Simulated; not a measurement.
# C2H9NOSi: geometry optimisation, by script

What geometry does C2H9NOSi take? A script is to give a geometry optimisation; the system is C2H9NOSi. SMILES: COCN[SiH3].

All numbers are computed with an electronic-structure code through its Python package. Level of theory: r2SCAN/cc-pVDZ.

**1. Starting point**

Bond lengths: C1–O2 1.373 Å, O2–C3 1.402 Å, C3–N4 1.433 Å, N4–Si5 1.684 Å, C1–H6 1.169 Å, C1–H7 1.076 Å, C1–H8 1.073 Å, C3–H9 1.122 Å, C3–H10 1.139 Å, N4–H11 1.080 Å, Si5–H12 1.482 Å, Si5–H13 1.432 Å, Si5–H14 1.441 Å. Angles (14 of 22 angles, heavy atoms first): C1–O2–C3 110.1°, O2–C3–N4 112.1°, C3–N4–Si5 127.1°, O2–C1–H6 107.4°, O2–C1–H7 113.0°, O2–C1–H8 112.3°, O2–C3–H9 111.2°, O2–C3–H10 106.2°, N4–C3–H9 116.9°, N4–C3–H10 106.4°, C3–N4–H11 102.5°, Si5–N4–H11 107.7°, N4–Si5–H12 108.0°, N4–Si5–H13 104.7°.

The script holds or builds the structure itself.

**2. Script**

File run_opt.py:

```python
# -*- coding: utf-8 -*-
'''Minimum-energy structure of C2H9NOSi.'''

import dft as az
import numpy as np
import pandas as pd

GEOMETRY = '''
C    -1.43930    1.67350    0.51170
O    -0.11860    1.69720    0.13580
C     0.48870    0.46780    0.42790
N     0.58930   -0.37230   -0.72900
Si    1.09850   -1.97710   -0.77900
H    -1.91040    2.69640    0.19680
H    -2.01050    0.92360   -0.00610
H    -1.55820    1.63410    1.57740
H     0.05060    0.00840    1.35260
H     1.55590    0.70750    0.74470
H    -0.41070   -0.33280   -1.13420
H     0.22740   -2.76150    0.12720
H     2.43260   -1.95100   -0.25850
H     0.99180   -2.44290   -2.13850
'''


def main():
    molecule = az.Crystal.molecule()
    for line in GEOMETRY.strip().splitlines():
        symbol, *xyz = line.split()
        molecule = molecule.atom(symbol, [float(v) for v in xyz])

    model = (
        molecule.calculation()
        .basis(gaussian='cc-pVDZ')
        .functional('r2SCAN')
    )
    symbols = [site.symbol for site in molecule.cartesian_sites]
    start = np.array([site.position_ang for site in molecule.cartesian_sites], dtype=float)
    def progress(event):
        if event['event'] == 'relax_step':
            row = event['data']
            print(f'step {row["step"]:3d}  E = {row["lagrangian_ev"]:.6f} eV  max force {row["allowed_force_max_ev_ang"]:.4f} eV/A')


    data = model.relax(force_tolerance=0.02).session().plan().execute(on_event=progress).report
    end = np.array(data['positions_ang'])

    print(f'E = {data["free_energy_ev"]:.6f} eV = {data["free_energy_ev"] / 27.211386246:.7f} Ha')
    print('converged:', data['converged'], ' doubts:', data['published_state_doubts'] or 'none')

    print('final positions (A) and the move of each atom')
    for symbol, xyz, old in zip(symbols, end, start):
        print(f'{symbol:2s} {xyz[0]:10.5f} {xyz[1]:10.5f} {xyz[2]:10.5f}   {np.linalg.norm(xyz - old):7.4f}')

    charges = data['charge_distribution']
    table = pd.DataFrame({'atom': symbols, 'mulliken': charges['mulliken_charges_e'], 'lowdin': charges['lowdin_charges_e']})
    print(table.round(3).to_string())
    print('dipole (e A):', np.round(charges['dipole_moment_e_ang'], 4) + 0.0)
    with open('c2h9nosi_opt.xyz', 'w') as handle:
        handle.write(f'{len(symbols)}\nrelaxed C2H9NOSi\n')
        handle.writelines(f'{s:2s} {x:11.6f} {y:11.6f} {z:11.6f}\n' for s, (x, y, z) in zip(symbols, end))


if __name__ == '__main__':
    main()
```

**3. The calls as engine input**

The package turns the script's settings into the engine's input:

```yaml
crystal:
  periodic: [false, false, false]
  atoms:
    - { symbol: C, position_ang: [-1.4393, 1.6735, 0.5117] }
    - { symbol: O, position_ang: [-0.1186, 1.6972, 0.1358] }
    - { symbol: C, position_ang: [0.4887, 0.4678, 0.4279] }
    - { symbol: "N", position_ang: [0.5893, -0.3723, -0.729] }
    - { symbol: Si, position_ang: [1.0985, -1.9771, -0.779] }
    - { symbol: H, position_ang: [-1.9104, 2.6964, 0.1968] }
    - { symbol: H, position_ang: [-2.0105, 0.9236, -0.0061] }
    - { symbol: H, position_ang: [-1.5582, 1.6341, 1.5774] }
    - { symbol: H, position_ang: [0.0506, 0.0084, 1.3526] }
    - { symbol: H, position_ang: [1.5559, 0.7075, 0.7447] }
    - { symbol: H, position_ang: [-0.4107, -0.3328, -1.1342] }
    - { symbol: H, position_ang: [0.2274, -2.7615, 0.1272] }
    - { symbol: H, position_ang: [2.4326, -1.951, -0.2585] }
    - { symbol: H, position_ang: [0.9918, -2.4429, -2.1385] }
basis:
  gaussian:
    orbitals: cc-pVDZ
hamiltonian:
  xc: r2scan
relax:
  f_tol: 0.02
```

**4. Running it**

Started as:

```console
$ python run_opt.py
```

Output:

```text
step   1  E = -13630.499138 eV  max force 3.5709 eV/A
step   2  E = -13631.010554 eV  max force 1.3398 eV/A
step   3  E = -13631.093128 eV  max force 0.2487 eV/A
step   4  E = -13631.117055 eV  max force 0.1120 eV/A
step   5  E = -13631.130133 eV  max force 0.1867 eV/A
step   6  E = -13631.146764 eV  max force 0.3082 eV/A
step   7  E = -13631.166930 eV  max force 0.4678 eV/A
step   8  E = -13631.190373 eV  max force 0.5183 eV/A
step   9  E = -13631.188282 eV  max force 0.8787 eV/A
step  10  E = -13631.218971 eV  max force 0.1050 eV/A
step  11  E = -13631.229611 eV  max force 0.0787 eV/A
step  12  E = -13631.242781 eV  max force 0.1671 eV/A
step  13  E = -13631.253394 eV  max force 0.1973 eV/A
step  14  E = -13631.260725 eV  max force 0.1388 eV/A
step  15  E = -13631.268760 eV  max force 0.4793 eV/A
step  16  E = -13631.277049 eV  max force 0.1960 eV/A
step  17  E = -13631.281366 eV  max force 0.1646 eV/A
step  18  E = -13631.286620 eV  max force 0.0862 eV/A
step  19  E = -13631.293681 eV  max force 0.4068 eV/A
step  20  E = -13631.299878 eV  max force 0.3059 eV/A
step  21  E = -13631.309209 eV  max force 0.3444 eV/A
step  22  E = -13631.318729 eV  max force 0.3318 eV/A
step  23  E = -13631.329873 eV  max force 0.2889 eV/A
step  24  E = -13631.340245 eV  max force 0.2542 eV/A
step  25  E = -13631.353252 eV  max force 0.2127 eV/A
step  26  E = -13631.364191 eV  max force 0.1020 eV/A
step  27  E = -13631.369694 eV  max force 0.0920 eV/A
step  28  E = -13631.371183 eV  max force 0.0811 eV/A
step  29  E = -13631.371999 eV  max force 0.0178 eV/A
E = -13631.372010 eV = -500.9436817 Ha
converged: True  doubts: none
final positions (A) and the move of each atom
C    -0.74128    1.80981    0.02206    0.8635
O     0.33311    1.17852    0.68795    0.8820
C    -0.02016   -0.10981    1.18548    1.0800
N    -0.26161   -1.11868    0.18410    1.4543
Si    0.98669   -1.45572   -1.01587    0.5835
H    -0.39048    2.80146   -0.29482    1.6009
H    -1.06616    1.24693   -0.87500    1.3234
H    -1.61615    1.93531    0.69319    0.9359
H    -0.91333   -0.03001    1.83817    1.0800
H     0.84767   -0.40422    1.79692    1.6866
H    -1.22181   -1.12797   -0.15483    1.4998
H     2.26699   -1.62229   -0.26033    2.3681
H     1.18414   -0.40510   -2.07230    2.6904
H     0.59949   -2.72734   -1.70592    0.6496
   atom  mulliken  lowdin
0     C     0.085  -0.042
1     O    -0.340   0.163
2     C     0.233  -0.134
3     N    -0.374   0.107
4    Si     0.349   0.171
5     H     0.049  -0.001
6     H     0.013  -0.024
7     H     0.017  -0.014
8     H     0.022  -0.013
9     H     0.047  -0.001
10    H     0.112  -0.008
11    H    -0.066  -0.061
12    H    -0.075  -0.077
13    H    -0.072  -0.066
dipole (e A): [-0.3749  0.0346 -0.0169]
```

Wall time 4.5 min (1 thread of Arm Neoverse V2, shared host); peak memory 0.31 GiB.

c2h9nosi_opt.xyz, as written:

```xyz
14
relaxed C2H9NOSi
C    -0.741285    1.809808    0.022063
O     0.333114    1.178522    0.687954
C    -0.020157   -0.109808    1.185480
N    -0.261613   -1.118682    0.184104
Si    0.986689   -1.455723   -1.015875
H    -0.390479    2.801462   -0.294823
H    -1.066163    1.246928   -0.875001
H    -1.616147    1.935305    0.693190
H    -0.913328   -0.030008    1.838168
H     0.847667   -0.404216    1.796920
H    -1.221814   -1.127967   -0.154826
H     2.266987   -1.622287   -0.260329
H     1.184141   -0.405096   -2.072303
H     0.599488   -2.727337   -1.705923
```

Lines on the test bed's own set-up are left out of the output.

A comment line of the script is reworded here; the code is as run.

**5. The run's own record**

The report of the run holds:

```
             item         value
SCF cycles in all           234
         orbitals           119
total energy (eV)  -13631.37201
```

**6. Path of the relaxation**

Relaxation path:

```csv
step,E - E(step 1) (eV),largest force component (eV/Å)
1,0.0000,3.5709
2,-0.5114,1.3398
3,-0.5940,0.2487
4,-0.6179,0.1120
5,-0.6310,0.1867
6,-0.6476,0.3082
7,-0.6678,0.4678
8,-0.6912,0.5183
9,-0.6891,0.8787
10,-0.7198,0.1050
11,-0.7305,0.0787
12,-0.7436,0.1671
13,-0.7543,0.1973
14,-0.7616,0.1388
15,-0.7696,0.4793
16,-0.7779,0.1960
17,-0.7822,0.1646
18,-0.7875,0.0862
19,-0.7945,0.4068
20,-0.8007,0.3059
21,-0.8101,0.3444
22,-0.8196,0.3318
23,-0.8307,0.2889
24,-0.8411,0.2542
25,-0.8541,0.2127
26,-0.8651,0.1020
27,-0.8706,0.0920
28,-0.8720,0.0811
29,-0.8729,0.0178
```

Step 1 is the start. Step 9 was tried and not accepted.

Before: Bond lengths: C1–O2 1.373 Å, O2–C3 1.402 Å, C3–N4 1.433 Å, N4–Si5 1.684 Å, C1–H6 1.169 Å, C1–H7 1.076 Å, C1–H8 1.073 Å, C3–H9 1.122 Å, C3–H10 1.139 Å, N4–H11 1.080 Å, Si5–H12 1.482 Å, Si5–H13 1.432 Å, Si5–H14 1.441 Å. Angles (14 of 22 angles, heavy atoms first): C1–O2–C3 110.1°, O2–C3–N4 112.1°, C3–N4–Si5 127.1°, O2–C1–H6 107.4°, O2–C1–H7 113.0°, O2–C1–H8 112.3°, O2–C3–H9 111.2°, O2–C3–H10 106.2°, N4–C3–H9 116.9°, N4–C3–H10 106.4°, C3–N4–H11 102.5°, Si5–N4–H11 107.7°, N4–Si5–H12 108.0°, N4–Si5–H13 104.7°.

After: Bond lengths: C1–O2 1.413 Å, O2–C3 1.426 Å, C3–N4 1.442 Å, N4–Si5 1.764 Å, C1–H6 1.099 Å, C1–H7 1.108 Å, C1–H8 1.110 Å, C3–H9 1.109 Å, C3–H10 1.102 Å, N4–H11 1.018 Å, Si5–H12 1.496 Å, Si5–H13 1.503 Å, Si5–H14 1.498 Å. Angles (14 of 22 angles, heavy atoms first): C1–O2–C3 112.3°, O2–C3–N4 115.6°, C3–N4–Si5 119.2°, O2–C1–H6 107.2°, O2–C1–H7 112.2°, O2–C1–H8 111.4°, O2–C3–H9 109.9°, O2–C3–H10 103.9°, N4–C3–H9 108.9°, N4–C3–H10 109.3°, C3–N4–H11 113.3°, Si5–N4–H11 116.0°, N4–Si5–H12 106.5°, N4–Si5–H13 115.9°.

**7. Outcome**

| quantity | value |
| --- | --- |
| total energy | -13631.3720 eV |
| dipole moment | 1.81 D |
| moves of the relaxation | 27 |
| energy gained | 0.873 eV |
| last largest force component | 0.0178 eV/Å |

In words: After 27 moves the largest shift is 2.690 Å, of atom 13 (H). Caveats:
- The end point is the stationary point reached from this start; no frequency run checks that it is a minimum, and the basis set is modest.
- The Löwdin charges here are taken after orthogonalising the functions within each atom; they differ from plain Löwdin charges, and their signs can be unphysical.
